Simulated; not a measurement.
# Ga: one candidate of a structure search, part 4 of 4

Where does this trial cell of Ga go when cell and atoms are let free, and does the end survive a random kick?

DFT PBE, scalar-relativistic, plane waves, PAW.

## (5) Changed: basis.precision f64, eigensolver.kind davidson

File input.yaml:

```yaml
crystal:
  lattice:
    - [2.8148116213, 0.0, 0.0]
    - [-1.4074058106, 2.4376983709, 0.0]
    - [0.0, 0.0, 28.42017296]
  atoms:
    - { symbol: Ga, position: [0.0, 0.0, 0.3467639335] }
    - { symbol: Ga, position: [0.0, 0.0, 0.2514027288] }
  periodic: [true, true, false]
basis:
  ecutwfc: 420
  precision: f64
kpoints:
  mp_grid: { grid: [24, 24, 1] }
hamiltonian:
  xc: pbe
scf:
  occupations: { method: gaussian, width: 0.1 }
  eigensolver: { kind: davidson }
output:
  forces: true
  eigenvalues: true
  stress: true
```

On the command line:

```bash
$ dft run input.yaml --threads 1 --pin off --max-ram 2048MiB --backend cpu --events-out ev --progress --plain --runs-dir out
```

Output (excerpt; [...] marks lines left out):

```text
Warning: RAYON_NUM_THREADS=1 ignored (pool sized by the plan → 1); use --threads N
[...]
Pseudopotentials: kind: paw
Pseudopotential: Ga, paw, valence charge 13, recommended cutoff 420 eV (normal), Ga.paw
Functional definition: PBE
[...]
Crystal: 2 atoms, lattice volume = 195.010 Å³
Basis set: ecut = 420 eV, 3863 PW (Γ), exchange–correlation on 40×40×384 points (8 copies of the dense FFT grid, shifted against one another)
[...]
--- 2D stress c σ (N/m, compression-positive) ---
        0.005689       0.000000       0.000000
       -0.000000       0.005689       0.000000
        0.000000       0.000000       0.000000
  P = ½ c Tr σ = 0.0057 N/m
--- Band table (eV; the first three rows and the last of 61) ---
  k-point 0: bands = ["-19.0992", "-18.9477", "-18.8988", "-18.8988", "-18.8858", "-18.8858", "-18.7519", "-18.7519", "-18.6827", "-18.6827", "-14.3625", "-12.2157", "-6.8188", "-2.7864", "-0.4601 (-0.4680°)", "0.0875", "0.8003"]
[...]
  ° read free of the cell's end (the report's vacuum.weakly_bound_levels)
```

It took 17 s on 1 thread of Arm Neoverse V2, shared host; peak memory 0.44 GiB.

| run | ending | energy change | gap (eV) | force (eV/Å) | cycles | time |
| --- | --- | --- | --- | --- | --- | --- |
| step 4 | converged | 0 | 0.00 | 0.00 | - | 98 s |
| variant | converged | 0.0 meV/atom | 0.00 | 0.00 | 7 | 17 s |

Same state: the changed arithmetic precision and solver leaves the energy within 0.5 meV/atom.

## (6) Reference for the kick test

File input.yaml:

```yaml
crystal:
  lattice:
    - [5.6296232426, 0.0, 0.0]
    - [-2.8148116213, 4.8753967418, 0.0]
    - [0.0, 0.0, 28.42017296]
  atoms:
    - { symbol: Ga, position: [0.0, 0.0, 0.3467639335] }
    - { symbol: Ga, position: [0.0, 0.5, 0.3467639335] }
    - { symbol: Ga, position: [0.5, 0.0, 0.3467639335] }
    - { symbol: Ga, position: [0.5, 0.5, 0.3467639335] }
    - { symbol: Ga, position: [0.0, 0.0, 0.2514027288] }
    - { symbol: Ga, position: [0.0, 0.5, 0.2514027288] }
    - { symbol: Ga, position: [0.5, 0.0, 0.2514027288] }
    - { symbol: Ga, position: [0.5, 0.5, 0.2514027288] }
  periodic: [true, true, false]
basis:
  ecutwfc: 420
kpoints:
  mp_grid: { grid: [6, 6, 1] }
hamiltonian:
  xc: pbe
scf:
  occupations: { method: gaussian, width: 0.2 }
  lower_state_search: "off"
output:
  forces: true
  stress: true
  eigenvalues: true
```

On the command line:

```bash
$ dft run input.yaml --threads 1 --pin off --max-ram 2048MiB --backend cpu --events-out ev --progress --plain --runs-dir out
```

Output (excerpt; [...] marks lines left out):

```text
Warning: RAYON_NUM_THREADS=1 ignored (pool sized by the plan → 1); use --threads N
[...]
[... 3 set-up lines as earlier in the session ...]
[...]
Crystal: 8 atoms, lattice volume = 780.038 Å³
Basis set: ecut = 420 eV, 15299 PW (Γ), exchange–correlation on 80×80×384 points (8 copies of the dense FFT grid, shifted against one another)
[...]
  atom   6  Ga     0.00000000     0.00000000     0.03409780
  atom   7  Ga     0.00000000     0.00000000     0.03409780
  atom   8  Ga     0.00000000     0.00000000     0.03409780
[...]
--- 2D stress c σ (N/m, compression-positive) ---
       -0.153816      -0.000000      -0.000000
        0.000000      -0.153816       0.000000
        0.000000       0.000000       0.000000
  P = ½ c Tr σ = -0.1538 N/m
--- Band table (eV; the first three rows and the last of 7) ---
[...]
  ° read free of the cell's end (the report's vacuum.weakly_bound_levels)
```

Wall time 21 s (1 thread of Arm Neoverse V2, shared host); peak memory 0.9 GiB.

The cell holds 8 atoms, 4 times the relaxed one.

## (7) Random kick, then relaxation

Atoms are moved at random (σ = 0.15 Å a coordinate) and the cell is strained at random (σ = 1.5 % a component).

File input.yaml:

```yaml
crystal:
  lattice:
    - [5.6531528193, 0.1254519974, 0.0]
    - [-2.7179317929, 4.8541196377, 0.0]
    - [0.0, 0.0, 28.42017296]
  atoms:
    - { symbol: Ga, position: [0.031274286, -0.0028280603, 0.3372699968] }
    - { symbol: Ga, position: [-0.0139816837, 0.4976615058, 0.344269534] }
    - { symbol: Ga, position: [0.4906134759, -0.0275734042, 0.344343923] }
    - { symbol: Ga, position: [0.527874727, 0.5287418594, 0.3519295213] }
    - { symbol: Ga, position: [-0.0020003432, 0.0310603684, 0.2604431072] }
    - { symbol: Ga, position: [-0.0041934007, 0.4685394343, 0.2478141293] }
    - { symbol: Ga, position: [0.4769157905, -0.0145064525, 0.2513529293] }
    - { symbol: Ga, position: [0.4934971482, 0.5189047491, 0.2552435084] }
  periodic: [true, true, false]
basis:
  ecutwfc: 420
kpoints:
  mp_grid: { grid: [6, 6, 1] }
hamiltonian:
  xc: pbe
scf:
  occupations: { method: gaussian, width: 0.2 }
  lower_state_search: "off"
output:
  forces: true
  stress: true
  eigenvalues: true
relax:
  adjacent_minimum: "off"
  f_tol: 0.025
  max_steps: 60
  cell: { stress_2d_tol: 0.08 }
```

On the command line:

```bash
$ dft run input.yaml --threads 1 --pin off --max-ram 2048MiB --backend cpu --events-out ev --progress --plain --runs-dir out
```

Output:

```text
Warning: crystal.periodic: the lattice vector that does not repeat stood 0.000° off the slab's normal, 28.420 Å along it as the deck builds it. The run solves the slab on a vector along the normal, 29.718 Å long, with every atom where it was (on the deck's vector they left 25.46 Å outside them, and the widest stretch free of ions among them is 2.18 Å). A fractional position that the run reports is one of the run's cell, which starts as this one, and not of the deck's: it goes into a deck with that cell's vectors. The slab on that cell runs as it stands in a deck that lists each atom with its symbol and moment, types crystal.periodic and leaves out crystal.checkpoint, crystal.saddle_side, crystal.structure_sha256, crystal.space_group, crystal.setting, crystal.reduce_to_primitive, crystal.supercell, crystal.defects and each atom's wyckoff. Where those keys changed the vectors of the plane, lay the indices of each lattice_plane and lattice_line anew on these rows. Along the normal they count this vector already. An outside_sphere can name other atoms there (type this run's as sites). In the order of the run's atom list the slab is: crystal.lattice: [[5.6531528193, 0.1254519974, 0.0], [-2.7179317929, 4.8541196377, 0.0], [0.0, -0.0, 29.7179548968764]]; position: [0.031274286, -0.0028280602999999995, 0.32254142913051315]; position: [-0.01398168370000008, 0.49766150579999996, 0.3292352968126686]; position: [0.49061347589999993, -0.02757340419999999, 0.3293064372479259]; position: [0.5278747269999999, 0.5287418593999998, 0.3365607727645917]; position: [-0.0020003432000000026, 0.031060368399999993, 0.24906956681739278]; position: [-0.004193400700000044, 0.46853943429999995, 0.23699209589210565]; position: [0.47691579049999994, -0.0145064525, 0.24037635663346038]; position: [0.49349714819999996, 0.5189047490999998, 0.24409703429517196];
Warning: RAYON_NUM_THREADS=1 ignored (pool sized by the plan → 1); use --threads N
crystal.periodic: the lattice vector that does not repeat stood 0.000° off the slab's normal, 28.420 Å along it as the deck builds it. The run solves the slab on a vector along the normal, 29.718 Å long, with every atom where it was (on the deck's vector they left 25.46 Å outside them, and the widest stretch free of ions among them is 2.18 Å). A fractional position that the run reports is one of the run's cell, which starts as this one, and not of the deck's: it goes into a deck with that cell's vectors. The slab on that cell runs as it stands in a deck that lists each atom with its symbol and moment, types crystal.periodic and leaves out crystal.checkpoint, crystal.saddle_side, crystal.structure_sha256, crystal.space_group, crystal.setting, crystal.reduce_to_primitive, crystal.supercell, crystal.defects and each atom's wyckoff. Where those keys changed the vectors of the plane, lay the indices of each lattice_plane and lattice_line anew on these rows. Along the normal they count this vector already. An outside_sphere can name other atoms there (type this run's as sites). In the order of the run's atom list the slab is: crystal.lattice: [[5.6531528193, 0.1254519974, 0.0], [-2.7179317929, 4.8541196377, 0.0], [0.0, -0.0, 29.7179548968764]]; position: [0.031274286, -0.0028280602999999995, 0.32254142913051315]; position: [-0.01398168370000008, 0.49766150579999996, 0.3292352968126686]; position: [0.49061347589999993, -0.02757340419999999, 0.3293064372479259]; position: [0.5278747269999999, 0.5287418593999998, 0.3365607727645917]; position: [-0.0020003432000000026, 0.031060368399999993, 0.24906956681739278]; position: [-0.004193400700000044, 0.46853943429999995, 0.23699209589210565]; position: [0.47691579049999994, -0.0145064525, 0.24037635663346038]; position: [0.49349714819999996, 0.5189047490999998, 0.24409703429517196];
[... 8 set-up lines as earlier in the session ...]
Crystal: 8 atoms, lattice volume = 825.626 Å³
Basis set: ecut = 420 eV, 16209 PW (Γ), exchange–correlation on 80×80×400 points (8 copies of the dense FFT grid, shifted against one another)
Bands: 63, of which v1, the nominal top of the filled ones, is band 52 counted from 1 (51 counted from 0)
Symmetry: 1 space group operations
Space group: P1 (ITA 1), of the structure as read, at distance tolerance 9.4e-5 Å
k-points: 20 of 36 (time reversal used)
[... 6 set-up lines as earlier in the session ...]
SCF iter   1: F=—  HF=-30261.847816 eV  |F-HF|=—  |Δ(HF+E_count)|=         —  Δρ=8.80e-4  dr2=1.24e-2  ethr=1.77e-3  ⟨swp⟩=9.1  Hψ=5523  notcnv=0
preconditioner: auto → LDOS  [metal: Δε(μ)=0.060 eV  Ē_g=15.089 eV  σ=0.200 eV  W_gap=0.17  n_scr=96 (ndim 8)  ℏωp=13.2 eV  f_vac=0.766  D(μ)=3.31/eV (n_scr^D=8)  β→1.0]
SCF iter   2: F=—  HF=-30261.838065 eV  |F-HF|=—  |Δ(HF+E_count)|=   9.75e-3  Δρ=5.78e-4  dr2=7.14e-3  ethr=1.19e-5  ⟨swp⟩=3.8  Hψ=3764  notcnv=0  defer=32
SCF iter   3: F=—  HF=-30261.836689 eV  |F-HF|=—  |Δ(HF+E_count)|=   1.38e-3  Δρ=1.28e-4  dr2=2.58e-4  ethr=6.87e-6  ⟨swp⟩=3.1  Hψ=2488  notcnv=0  defer=32
SCF iter   4: F=—  HF=-30261.836804 eV  |F-HF|=—  |Δ(HF+E_count)|=   1.16e-4  Δρ=5.98e-5  dr2=2.14e-5  ethr=2.48e-7  ⟨swp⟩=3.0  Hψ=3319  notcnv=0  defer=32
SCF iter   5: F=—  HF=-30261.836764 eV  |F-HF|=—  |Δ(HF+E_count)|=   4.04e-5  Δρ=1.89e-5  dr2=2.47e-6  ethr=2.06e-8  ⟨swp⟩=2.5  Hψ=2542  notcnv=0  defer=28
SCF iter   6: F=—  HF=-30261.836765 eV  |F-HF|=—  |Δ(HF+E_count)|=   9.57e-7  Δρ=4.76e-6  dr2=1.59e-7  ethr=2.37e-9  ⟨swp⟩=2.9  Hψ=3052  notcnv=0  defer=28
iter 7 did not close the SCF: its close was put off until two iterations running show no level that it waits for move by more than its bar (scf_convergence_deferred on its scf_iter line)
SCF iter   7: F=-30261.836766 eV  HF=-30261.836766 eV  |F-HF|=1.32e-7  |Δ(HF+E_count)|=   9.45e-7  Δρ=1.55e-6  dr2=2.15e-8  ethr=9.62e-11  ⟨swp⟩=20.1  Hψ=7418  notcnv=0
iter 8 did not close the SCF: its close was put off until two iterations running show no level that it waits for move by more than its bar (scf_convergence_deferred on its scf_iter line)
SCF iter   8: F=-30261.836766 eV  HF=-30261.836766 eV  |F-HF|=9.56e-9  |Δ(HF+E_count)|=   1.31e-7  Δρ=3.34e-7  dr2=1.24e-9  ethr=2.06e-11  ⟨swp⟩=6.4  Hψ=4451  notcnv=0
[... 1 line left out ...]
SCF 1 converged in 9 iterations: F = -30261.836766 eV  dr2 = 1.21e-10
relax step   1: F+E_penalty+E_count = -30261.83676600 eV  Δ(F+E_penalty+E_count) = +0.000e0 eV  max|allowed force component| = 3.109e0 eV/Å  Δτ_max = 0.0000 Å  P = +0.169 N/m  Ω = 825.626 Å³  fix = [c, alpha, beta]  reactions: c +0.000 N/m; alpha +0.000, beta +0.000 N/m/rad  (9 SCF iters, dr2 threshold 1.00e-7 eV, accepted)
Crystal: 8 atoms, lattice volume = 797.838 Å³
Basis set: ecut = 420 eV, 15613 PW (Γ), exchange–correlation on 80×80×400 points (8 copies of the dense FFT grid, shifted against one another)
[... 2 set-up lines as earlier in the session ...]
[... 1 line left out ...]
SCF iter   1: F=—  HF=-30262.580220 eV  |F-HF|=—  |Δ(HF+E_count)|=         —  Δρ=3.77e-3  dr2=6.83e-2  ethr=6.42e-5  ⟨swp⟩=3.2  Hψ=7991  notcnv=0
preconditioner: auto → LDOS  [metal: Δε(μ)=0.182 eV  Ē_g=15.132 eV  σ=0.200 eV  W_gap=0.42  n_scr=96 (ndim 8)  ℏωp=13.4 eV  f_vac=0.761  D(μ)=1.81/eV (n_scr^D=6)  β→1.0]
SCF iter   2: F=—  HF=-30262.578697 eV  |F-HF|=—  |Δ(HF+E_count)|=   1.52e-3  Δρ=1.32e-3  dr2=3.15e-2  ethr=6.42e-5  ⟨swp⟩=2.5  Hψ=2772  notcnv=0
SCF iter   3: F=—  HF=-30262.570945 eV  |F-HF|=—  |Δ(HF+E_count)|=   7.75e-3  Δρ=4.63e-4  dr2=4.21e-3  ethr=3.03e-5  ⟨swp⟩=2.7  Hψ=2533  notcnv=0
SCF iter   4: F=—  HF=-30262.569760 eV  |F-HF|=—  |Δ(HF+E_count)|=   1.19e-3  Δρ=9.92e-5  dr2=1.36e-4  ethr=4.05e-6  ⟨swp⟩=3.1  Hψ=3045  notcnv=0
SCF iter   5: F=—  HF=-30262.569697 eV  |F-HF|=—  |Δ(HF+E_count)|=   6.24e-5  Δρ=3.60e-5  dr2=7.59e-6  ethr=1.31e-7  ⟨swp⟩=3.0  Hψ=2963  notcnv=0
SCF iter   6: F=—  HF=-30262.569699 eV  |F-HF|=—  |Δ(HF+E_count)|=   1.43e-6  Δρ=9.48e-6  dr2=9.41e-7  ethr=7.69e-10  ⟨swp⟩=18.8  Hψ=9565  notcnv=0
iter 7 did not close the SCF: its close was put off until two iterations running show no level that it waits for move by more than its bar (scf_convergence_deferred on its scf_iter line)
SCF iter   7: F=-30262.569701 eV  HF=-30262.569700 eV  |F-HF|=3.17e-7  |Δ(HF+E_count)|=   1.67e-6  Δρ=3.16e-6  dr2=6.22e-8  ethr=7.69e-10  ⟨swp⟩=9.0  Hψ=5219  notcnv=0
iter 8 did not close the SCF: its close was put off until two iterations running show no level that it waits for move by more than its bar (scf_convergence_deferred on its scf_iter line)
SCF iter   8: F=-30262.569701 eV  HF=-30262.569701 eV  |F-HF|=3.68e-8  |Δ(HF+E_count)|=   3.04e-7  Δρ=8.46e-7  dr2=4.74e-9  ethr=5.98e-11  ⟨swp⟩=4.8  Hψ=4474  notcnv=0
```

It took 5 min on 1 thread of Arm Neoverse V2, shared host.

It was stopped at the time limit.

## (8) What came out

What follows sums up all 4 parts. Changes of volume or cell count from the first structure of part 1.

```
                              quantity                                 value
symmetry at the end (tolerance 0.05 Å)           layer group p6/mmm (No. 80)
                          relaxed cell  a = 2.815 Å, b = 2.815 Å, γ = 120.0°
                                  area                          3.43 Å²/atom
    thickness between outermost nuclei                                2.71 Å
        energy over the standard state                         +0.19 eV/atom
                       gap on the mesh                          none (metal)
```

In words: The layer group p6/mmm (No. 80) is kept, and the area per atom shrinks by 2.4 % from the first guess. It lies above the element's standard state, so it is metastable at best. No finished test with a distortion of lower symmetry is shown, so the end may be a saddle point.
